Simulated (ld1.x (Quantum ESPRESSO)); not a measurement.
**A PAW potential for tantalum, from input to tests**

Aim: build the potential from the settings below, then test how well it stands in for the atom: other configurations, scattering, ghost states and the plane-wave cutoff that it needs.

Program: ld1.x (Quantum ESPRESSO) 7.5. Reference atom: PBE, scalar-relativistic, spherical and spin-unpolarised. All values are calculated.

### 1 Starting point

The settings as typed:

| Quantity | Value |
| --- | --- |
| element | tantalum (Ta, Z = 73) |
| type | PAW |
| frozen core | [Xe] |
| valence charge | 19 |
| reference configuration | 4f14 5d3 6s0 6p0 (charge +2) |
| partial waves | 6s (bound, empty): rcut 2.35, rcutus 2.80 bohr; 6s channel at -0.9 Ry: rcut 2.35, rcutus 2.80 bohr; 6p (bound, empty): rcut 2.35, rcutus 3.15 bohr; 6p channel at -0.25 Ry: rcut 2.35, rcutus 3.15 bohr; 5d (bound): rcut 1.50, rcutus 1.80 bohr; 5d channel at 0.25 Ry: rcut 1.50, rcutus 1.80 bohr; 4f (bound): rcut 0.80, rcutus 0.95 bohr; 4f channel at -2.1 Ry: rcut 0.80, rcutus 0.95 bohr |
| local potential | all-electron potential smoothed inside 0.95 bohr (lloc = -1) |
| core correction | Bessel-smoothed model core inside 0.60 bohr |
| augmentation charge | PSQ, radius 0.55 bohr |

The nodes and maxima of the atom's own shells, from an earlier all-electron run, set the scale for the radii.

All-electron outer shells of the reference configuration (PBE, scalar-relativistic, ld1.x):

| shell | level (eV) | outermost node (bohr) | outermost maximum (bohr) |
| --- | --- | --- | --- |
| 5s | -88.55 | 0.54 | 0.98 |
| 5p | -54.95 | 0.58 | 1.13 |
| 4f | -40.27 | – | 0.44 |
| 6s | -18.43 | 1.31 | 2.58 |
| 5d | -18.31 | 0.65 | 1.54 |
| 6p | -12.54 | 1.56 | 3.23 |

### 2 Generating the potential

Contents of Ta.in:

```
 &input
   title='Ta', zed=73., rel=1, dft='PBE', iswitch=3,
   config='[Xe] 4f14 5d3 6s0 6p0',
   nld=4, rlderiv=3.40, eminld=-5.0, emaxld=5.0, deld=0.02
 /
 &inputp
   pseudotype=3, lpaw=.true., tm=.true., lloc=-1, rcloc=0.95,
   nlcc=.true., new_core_ps=.true., rcore=0.60,
   which_augfun='PSQ', rmatch_augfun=0.55,
   file_pseudopw='Ta.UPF', file_wfcaegen='ae.wfc', file_wfcncgen='nc.wfc', file_beta='beta', file_chi='chi', file_wfcusgen='us.wfc'
 /
8
6S  1  0   0.00   0.00  2.35  2.80  0.0
6S  1  0   0.00  -0.90  2.35  2.80  0.0
6P  2  1   0.00   0.00  2.35  3.15  0.0
6P  2  1   0.00  -0.25  2.35  3.15  0.0
5D  3  2   3.00   0.00  1.50  1.80  0.0
5D  3  2   0.00   0.25  1.50  1.80  0.0
4F  4  3  14.00   0.00  0.80  0.95  0.0
4F  4  3   0.00  -2.10  0.80  0.95  0.0
 &test
   configts(1)='4f14 5d3 6s0 6p0'
 /
```

On the command line:

```sh
ld1.x < Ta.in > Ta.out
```

What the program wrote to Ta.out (without the banner and most projector matrices):

```text
     Program LD1 v.7.5
     --------------------------- All-electron run ----------------------------

     Ta
     scalar relativistic calculation

     atomic number is 73.00
     dft =PBE   lsd =0 sic =0 latt =0  beta=0.20 tr2=1.0E-14
     Exchange-correlation= PBE
                           (   1   4   3   4   0   0   0)
     mesh =1273 r(mesh) = 100.43799 a.u. xmin = -7.00 dx = 0.01250
     1 Ry =  13.60569312 eV, c = 137.03599908

     n l     nl                  e(Ry)          e(Ha)          e(eV)
     1 0     1S 1( 2.00)     -4952.9143     -2476.4571    -67387.8320
     2 0     2S 1( 2.00)      -851.9005      -425.9503    -11590.6970
     2 1     2P 1( 6.00)      -746.6224      -373.3112    -10158.3152
     3 0     3S 1( 2.00)      -196.0390       -98.0195     -2667.2465
     3 1     3P 1( 6.00)      -164.7314       -82.3657     -2241.2851
     4 0     4S 1( 2.00)       -40.8813       -20.4406      -556.2178
     4 1     4P 1( 6.00)       -30.6132       -15.3066      -416.5142
     3 2     3D 1(10.00)      -128.2256       -64.1128     -1744.5977
     5 0     5S 1( 2.00)        -6.5086        -3.2543       -88.5534
     5 1     5P 1( 6.00)        -4.0391        -2.0195       -54.9542
     4 2     4D 1(10.00)       -17.4756        -8.7378      -237.7678
     4 3     4F 1(14.00)        -2.9596        -1.4798       -40.2678
     5 2     5D 1( 3.00)        -1.3459        -0.6729       -18.3118
     6 0     6S 1( 0.00)        -1.3548        -0.6774       -18.4333
     6 1     6P 1( 0.00)        -0.9218        -0.4609       -12.5421

     final scf error:  3.5E-16 reached in  28 iterations

     Etot =  -31207.404856 Ry,  -15603.702428 Ha, -424598.373629 eV

     Ekin =   34294.401988 Ry,   17147.200994 Ha,  466599.109286 eV
     Encl =  -76998.789005 Ry,  -38499.394503 Ha,-1047621.894050 eV
     Eh   =   12126.435097 Ry,    6063.217548 Ha,  164988.554602 eV
     Exc  =    -629.452935 Ry,    -314.726467 Ha,   -8564.143468 eV

     normalization and overlap integrals

     s(1S/1S) =  1.000000  <r> =   0.0187  <r2> =    0.0005  r(max) =   0.0116
     s(2S/2S) =  1.000000  <r> =   0.0789  <r2> =    0.0074  r(max) =   0.0670
     s(2P/2P) =  1.000000  <r> =   0.0706  <r2> =    0.0061  r(max) =   0.0549
     s(3S/3S) =  1.000000  <r> =   0.2048  <r2> =    0.0479  r(max) =   0.1891
     s(3P/3P) =  1.000000  <r> =   0.2049  <r2> =    0.0487  r(max) =   0.1868
     s(4S/4S) =  1.000000  <r> =   0.4587  <r2> =    0.2376  r(max) =   0.4315
     s(4P/4P) =  1.000000  <r> =   0.4877  <r2> =    0.2706  r(max) =   0.4480
     s(3D/3D) =  1.000000  <r> =   0.1856  <r2> =    0.0404  r(max) =   0.1529
     s(5S/5S) =  1.000000  <r> =   1.1003  <r2> =    1.3611  r(max) =   0.9847
     s(5P/5P) =  1.000000  <r> =   1.2911  <r2> =    1.8910  r(max) =   1.1298
     s(4D/4D) =  1.000000  <r> =   0.5230  <r2> =    0.3172  r(max) =   0.4593
     s(4F/4F) =  1.000000  <r> =   0.6391  <r2> =    0.5200  r(max) =   0.4424
     s(5D/5D) =  1.000000  <r> =   1.9872  <r2> =    4.6506  r(max) =   1.5443
     s(6S/6S) =  1.000000  <r> =   2.8941  <r2> =    9.3827  r(max) =   2.5781
     s(6P/6P) =  1.000000  <r> =   3.6270  <r2> =   14.7365  r(max) =   3.2286

     ------------------------ End of All-electron run ------------------------

     --------------------- Generating PAW atomic setup --------------------

      Generating local potential from pseudized AE potential:
      Matching radius rcloc =   0.9500

      Local pseudo, rcloc= 0.960 Estimated cut-off energy=    26.48 Ry

      Computing core charge for nlcc:

       r > 0.60 : true rho core
      Core charge pseudized with two Bessel functions
      Integrated core pseudo-charge :  36.08
      Wfc-us  6S rcutus= 2.814  Estimated cut-off energy=     5.85 Ry
      Wfc-us  6S rcutus= 2.814  Estimated cut-off energy=     6.63 Ry
      Wfc-us  6P rcutus= 3.188  Estimated cut-off energy=     7.33 Ry
      Wfc-us  6P rcutus= 3.188  Estimated cut-off energy=     8.51 Ry
      Wfc-us  5D rcutus= 1.794  Estimated cut-off energy=    35.02 Ry
      Wfc-us  5D rcutus= 1.794  Estimated cut-off energy=    40.02 Ry
      Wfc-us  4F rcutus= 0.960  Estimated cut-off energy=   172.69 Ry
      Wfc-us  4F rcutus= 0.960  Estimated cut-off energy=   182.16 Ry

     Required augmentation: PSQ   radius:    0.550000

     Q pseudized with Bessel functions
     Expected ecutrho=    1727.5013 due to l1=  3   l2=  3

     Estimated PAW energy = -938.575097 Ryd

     The PAW screened D coefficients
     2.51545     1.98243     0.00000     0.00000     0.00000     0.00000
     0.00000     0.00000
     1.98243     1.56413     0.00000     0.00000     0.00000     0.00000
     0.00000     0.00000
     0.00000     0.00000     0.55137     0.55781     0.00000     0.00000
     0.00000     0.00000
     0.00000     0.00000     0.55781     0.56739     0.00000     0.00000
     0.00000     0.00000
     0.00000     0.00000     0.00000     0.00000     0.84659     0.74039
     0.00000     0.00000
     0.00000     0.00000     0.00000     0.00000     0.74039     0.66170
     0.00000     0.00000
     0.00000     0.00000     0.00000     0.00000     0.00000     0.00000
    -5.95799    -3.17498
     0.00000     0.00000     0.00000     0.00000     0.00000     0.00000
    -3.17498    -1.68473

     The PAW descreened D coefficients (US)
     1.59423     1.20700     0.00000     0.00000     0.00000     0.00000
     0.00000     0.00000
     1.20700     0.91537     0.00000     0.00000     0.00000     0.00000
     0.00000     0.00000
     0.00000     0.00000     1.15685     1.00469     0.00000     0.00000
     0.00000     0.00000
     0.00000     0.00000     1.00469     0.88638     0.00000     0.00000
     0.00000     0.00000
     0.00000     0.00000     0.00000     0.00000     3.25259     1.71751
     0.00000     0.00000
     0.00000     0.00000     0.00000     0.00000     1.71751     1.37734
     0.00000     0.00000
     0.00000     0.00000     0.00000     0.00000     0.00000     0.00000
    17.97846    10.42687
     0.00000     0.00000     0.00000     0.00000     0.00000     0.00000
    10.42687     6.04452

     ------------------- End of pseudopotential generation -------------------

     [... the all-electron block is printed once more ...]


     Computing logarithmic derivative in   3.41545
     Computing logarithmic derivative in   3.41545
     Computing the partial wave expansion
     R is outside the sphere for l=    0 j= 0.00
     R is outside the sphere for l=    0 j= 0.00
     R is outside the sphere for l=    1 j= 0.00
     R is outside the sphere for l=    1 j= 0.00
     R is outside the sphere for l=    2 j= 0.00
     R is outside the sphere for l=    2 j= 0.00
     R is outside the sphere for l=    3 j= 0.00
     R is outside the sphere for l=    3 j= 0.00

     ---------------------- Testing the pseudopotential ----------------------

     Ta
     scalar relativistic calculation

     atomic number is 73.00   valence charge is 19.00
     dft = SLA  PW   PBX  PBC   lsd =0 sic =0 latt =0  beta=0.20 tr2=1.0E-14
     mesh =1273 r(mesh) = 100.43799 xmin = -7.00 dx = 0.01250

     n l     nl             e AE (Ry)        e PS (Ry)    De AE-PS (Ry)
     4 3     4F   1(14.00)       -2.95963       -2.95966        0.00004
     3 2     5D   1( 3.00)       -1.34589       -1.34590        0.00000
     1 0     6S   1( 0.00)       -1.35483       -1.35483        0.00000
     2 1     6P   1( 0.00)       -0.92183       -0.92183        0.00000

     eps = 8.0E-15  iter =  5

     Etot =  -31207.404856 Ry,  -15603.702428 Ha, -424598.373629 eV
     Etotps =  -938.575214 Ry,    -469.287607 Ha,  -12769.966338 eV

     Ekin =     979.980340 Ry,     489.990170 Ha,   13333.311779 eV
     Encl =   -1627.582053 Ry,    -813.791027 Ha,  -22144.381948 eV
     Ehrt =     338.479364 Ry,     169.239682 Ha,    4605.246352 eV
     Ecxc =    -629.452865 Ry,    -314.726433 Ha,   -8564.142522 eV
     (Ecc =    -144.619690 Ry,     -72.309845 Ha,   -1967.651123 eV)

     ---------------------- End of pseudopotential test ----------------------
```

Wall time 2.2 s (1 thread of Neoverse-V2, shared host). (Generation and the later configuration tests together.)

All-electron and pseudo partial waves u(r) = r·R(r), from the program's wave files:

| r (bohr) | 6p AE | 6p PS | 4f AE | 4f PS |
| --- | --- | --- | --- | --- |
| 0.158 | -0.1152 | 0.0036 | 0.4414 | 0.0158 |
| 0.315 | 0.1385 | 0.0142 | 1.1256 | 0.1863 |
| 0.473 | 0.1198 | 0.0317 | 1.2633 | 0.5758 |
| 0.630 | -0.0753 | 0.0555 | 1.1136 | 0.8925 |
| 0.788 | -0.2319 | 0.0851 | 0.9011 | 0.8861 |
| 0.945 | -0.2937 | 0.1197 | 0.7070 | 0.7070 |
| 1.102 | -0.2754 | 0.1585 | 0.5475 | 0.5475 |
| 1.260 | -0.2035 | 0.2008 | 0.4211 | 0.4211 |
| 1.418 | -0.1026 | 0.2455 | 0.3233 | 0.3233 |
| 1.575 | 0.0088 | 0.2912 | 0.2489 | 0.2489 |
| 1.732 | 0.1200 | 0.3371 | 0.1918 | 0.1918 |
| 1.890 | 0.2244 | 0.3826 | 0.1478 | 0.1478 |
| 2.047 | 0.3169 | 0.4260 | 0.1144 | 0.1144 |
| 2.205 | 0.3967 | 0.4668 | 0.0885 | 0.0885 |
| 2.362 | 0.4623 | 0.5038 | 0.0687 | 0.0687 |
| 2.520 | 0.5146 | 0.5364 | 0.0533 | 0.0533 |
| 2.678 | 0.5542 | 0.5637 | 0.0414 | 0.0414 |
| 2.835 | 0.5817 | 0.5848 | 0.0323 | 0.0323 |
| 2.992 | 0.5989 | 0.5995 | 0.0251 | 0.0251 |
| 3.150 | 0.6070 | 0.6070 | 0.0196 | 0.0196 |
| 3.308 | 0.6071 | 0.6071 | 0.0152 | 0.0152 |
| 3.465 | 0.6006 | 0.6006 | 0.0119 | 0.0119 |
| 3.622 | 0.5886 | 0.5886 | 0.0093 | 0.0093 |
| 3.780 | 0.5719 | 0.5719 | 0.0072 | 0.0072 |
| 3.938 | 0.5517 | 0.5517 | 0.0056 | 0.0056 |
| 4.095 | 0.5289 | 0.5289 | 0.0044 | 0.0044 |

(Continued in part 2 of 2.)
